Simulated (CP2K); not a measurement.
**SnSiH6O3 (SMILES [OH][SnH]([OH])[O][SiH3]) at PM3**

What is the energy difference between two shapes of SnSiH6O3 at PM3? 

Program for the calculation: CP2K 2026.2.

### Step 1. The system as given

SnSiH6O3 has 11 atoms, charge 0, and is taken as a singlet. As SMILES, `[OH][SnH]([OH])[O][SiH3]`. The shape comes from a force field and isn't a relaxed structure. This is one conformer, not always the lowest.

Bond lengths: O1–Sn2 1.969 Å, Sn2–O3 1.962 Å, Sn2–O4 1.940 Å, O4–Si5 1.663 Å, O1–H6 1.039 Å, Sn2–H7 1.729 Å, O3–H8 1.052 Å, Si5–H9 1.497 Å, Si5–H10 1.497 Å, Si5–H11 1.443 Å. Some angles: O1–Sn2–O3 108.6°, O1–Sn2–O4 109.1°, O3–Sn2–O4 108.8°, Sn2–O4–Si5 109.0°, O1–Sn2–H7 110.6°, O3–Sn2–H7 108.0°, O4–Sn2–H7 111.7°, Sn2–O1–H6 104.2°, Sn2–O3–H8 105.6°, O4–Si5–H9 112.1°.

### Step 2. The energy at PM3

The input, molecule.xyz:

```xyz
11

O      0.206200     2.086300    -0.182800
Sn    -0.408100     0.478800    -1.138700
O      1.146900    -0.396800    -1.953600
O     -1.217700    -0.743700     0.132200
Si    -0.117400    -1.086500     1.331600
H     -0.628800     2.399600     0.350300
H     -1.506400     0.904700    -2.403700
H      1.959500    -0.173100    -1.323700
H     -0.701000    -1.958700     2.398900
H      0.289200     0.172200     2.033600
H      1.043000    -1.739800     0.776400
```

The input, qs.inp:

```
&GLOBAL
   PROJECT qs
   RUN_TYPE ENERGY
   PRINT_LEVEL MEDIUM
&END GLOBAL

&FORCE_EVAL
   METHOD QUICKSTEP
   &DFT
      &QS
         METHOD PM3
         EPS_DEFAULT 1.0E-10
         &SE
            &COULOMB
               CUTOFF [angstrom] 50
               RC_RANGE [angstrom] 0
            &END COULOMB
            &EXCHANGE
               CUTOFF [angstrom] 50
               RC_RANGE [angstrom] 0
            &END EXCHANGE
         &END SE
      &END QS
      &POISSON
         PERIODIC NONE
         POISSON_SOLVER ANALYTIC
      &END POISSON
      &SCF
         SCF_GUESS ATOMIC
         EPS_SCF 1.0E-06
         MAX_SCF 80
         ADDED_MOS 4
         &DIAGONALIZATION
            ALGORITHM STANDARD
         &END DIAGONALIZATION
         &MIXING
            METHOD DIRECT_P_MIXING
            ALPHA 0.4
         &END MIXING
      &END SCF
      &PRINT
         &MOMENTS
            PERIODIC F
            REFERENCE COM
            MAX_MOMENT 1
         &END MOMENTS
         &MO ON
            ENERGIES T
            OCCUPATION_NUMBERS T
            NDIGITS 6
            &EACH
               QS_SCF 0
            &END EACH
            ADD_LAST NUMERIC
         &END MO
         &HIRSHFELD OFF
         &END HIRSHFELD
      &END PRINT
   &END DFT
   &SUBSYS
      &CELL
         ABC 19.5 20.4 20.8
         PERIODIC NONE
      &END CELL
      &TOPOLOGY
         COORD_FILE_NAME molecule.xyz
         COORD_FILE_FORMAT XYZ
         &CENTER_COORDINATES
         &END CENTER_COORDINATES
      &END TOPOLOGY
   &END SUBSYS
&END FORCE_EVAL
```

Started as:

```
$ OMP_NUM_THREADS=1 cp2k.psmp qs.inp > qs.out
```

The log of the run:

```text
CP2K| version string:                                       CP2K version 2026.2
[...]
 GLOBAL| Method name                                                        CP2K
[...]
 GLOBAL| Run type                                                         ENERGY
[...]
                             - Atoms:                                         11
[...]
                             - Spherical basis functions:                     26
[...]
 Number of electrons:                                                         32
[...]
     1 P_Mix/Diag. 0.40E+00    0.0     0.70814121       -35.4766245836 -3.55E+01
[...]
    18 DIIS/Diag.  0.70E-07    0.0     0.00000030       -41.4540053089 -2.34E-12
  *** SCF run converged in    18 steps ***
  Core-core repulsion energy [eV]:                           2144.07437856258639
  Core Hamiltonian energy [eV]:                             -1841.63450854975076
  Two-electron integral energy [eV]:                        -2860.92144172967528
  Electronic energy [eV]:                                   -3272.09522941458863
  Total energy [eV]:                                        -1128.02085085200201
  Atomic reference energy [eV]:                              1122.27796718386503
  Heat of formation [kcal/mol]:                              -132.43405401482897
[...]
 SE_DIPOLE| Moment [Debye]          0.73921291      -0.46187297      -1.50077616
 SE_DIPOLE| Derivative [a.u.]       0.00000000       0.00000000       0.00000000
 ENERGY| Total FORCE_EVAL ( QS ) energy [hartree]            -41.454005308892704
[...]
```

It took 0.26 s on 1 thread of Arm Neoverse V1, shared host.

### Step 3. The distorted shape, same level

molecule.xyz: that of step 2 with these lines changed.

```diff
@@ -5,3 +5,3 @@
 O      1.146900    -0.396800    -1.953600
-O     -1.217700    -0.743700     0.132200
+O     -1.437747    -0.675144    -0.107666
 Si    -0.117400    -1.086500     1.331600
```

The input, gas.inp:

```
&FORCE_EVAL
  METHOD QS
  &DFT
    &QS
      METHOD PM3
      EPS_DEFAULT 1.0E-10
      &SE
        &COULOMB
          CUTOFF [angstrom] 50
          RC_RANGE [angstrom] 0
        &END COULOMB
        &EXCHANGE
          CUTOFF [angstrom] 50
          RC_RANGE [angstrom] 0
        &END EXCHANGE
      &END SE
    &END QS
    &POISSON
      PERIODIC NONE
      POISSON_SOLVER ANALYTIC
    &END POISSON
    &SCF
      SCF_GUESS ATOMIC
      EPS_SCF 1.0E-06
      MAX_SCF 80
      ADDED_MOS 4
      &DIAGONALIZATION
        ALGORITHM STANDARD
      &END DIAGONALIZATION
      &MIXING
        METHOD DIRECT_P_MIXING
        ALPHA 0.4
      &END MIXING
    &END SCF
    &PRINT
      &MOMENTS
        PERIODIC F
        REFERENCE COM
        MAX_MOMENT 1
      &END MOMENTS
      &MO ON
        ENERGIES T
        OCCUPATION_NUMBERS T
        NDIGITS 6
        &EACH
          QS_SCF 0
        &END EACH
        ADD_LAST NUMERIC
      &END MO
      &HIRSHFELD OFF
      &END HIRSHFELD
    &END PRINT
  &END DFT
  &SUBSYS
    &CELL
      ABC 19.5 20.4 20.8
      PERIODIC NONE
    &END CELL
    &TOPOLOGY
      COORD_FILE_NAME molecule.xyz
      COORD_FILE_FORMAT XYZ
      &CENTER_COORDINATES
      &END CENTER_COORDINATES
    &END TOPOLOGY
  &END SUBSYS
&END FORCE_EVAL

&GLOBAL
  PROJECT_NAME gas
  RUN_TYPE ENERGY
  PRINT_LEVEL MEDIUM
&END GLOBAL
```

Started as:

```
$ OMP_NUM_THREADS=1 cp2k.psmp -i gas.inp > gas.out 2>&1
```

The log of the run:

```text
CP2K| version string:                                       CP2K version 2026.2
[...]
 GLOBAL| Method name                                                        CP2K
[...]
 GLOBAL| Run type                                                         ENERGY
[...]
                             - Atoms:                                         11
[...]
                             - Spherical basis functions:                     26
[...]
 Number of electrons:                                                         32
[...]
     1 P_Mix/Diag. 0.40E+00    0.0     0.72811228       -35.5200937070 -3.55E+01
[...]
    18 DIIS/Diag.  0.86E-07    0.0     0.00000031       -41.4053580188 -4.55E-12
  *** SCF run converged in    18 steps ***
  Core-core repulsion energy [eV]:                           2126.63169917191817
  Core Hamiltonian energy [eV]:                             -1838.35556892659520
  Two-electron integral energy [eV]:                        -2829.94644202534710
  Electronic energy [eV]:                                   -3253.32878993926852
  Total energy [eV]:                                        -1126.69709076735057
  Atomic reference energy [eV]:                              1122.27796718386503
  Heat of formation [kcal/mol]:                              -101.90741884614981
[...]
 SE_DIPOLE| Moment [Debye]         -0.09262287       0.00141539      -2.70872974
 SE_DIPOLE| Derivative [a.u.]       0.00000000       0.00000000       0.00000000
 ENERGY| Total FORCE_EVAL ( QS ) energy [hartree]            -41.405358018786863
[...]
```

It took 0.26 s on 1 thread of Arm Neoverse V1, shared host.

### Step 4. What came out

At PM3:

| quantity | value |
| --- | --- |
| first shape: total energy | -41.45401 Eh |
| first shape: dipole moment | 1.74 D |
| first shape: HOMO energy | -10.55 eV |
| first shape: LUMO energy | -0.80 eV |
| first shape: HOMO–LUMO gap | 9.76 eV |
| first shape: heat of formation | -132.4 kcal/mol |
| distorted shape: total energy | -41.40536 Eh |
| distorted shape: dipole moment | 2.71 D |
| distorted shape: HOMO energy | -11.13 eV |
| distorted shape: LUMO energy | -0.56 eV |
| distorted shape: HOMO–LUMO gap | 10.57 eV |
| distorted shape: heat of formation | -101.9 kcal/mol |
| energy change with the atoms displaced | 1.324 eV |

What this shows: With the atoms displaced the energy rises by 1.32 eV (31 kcal/mol). The first shape isn't relaxed at this level, so the change isn't measured from a minimum.
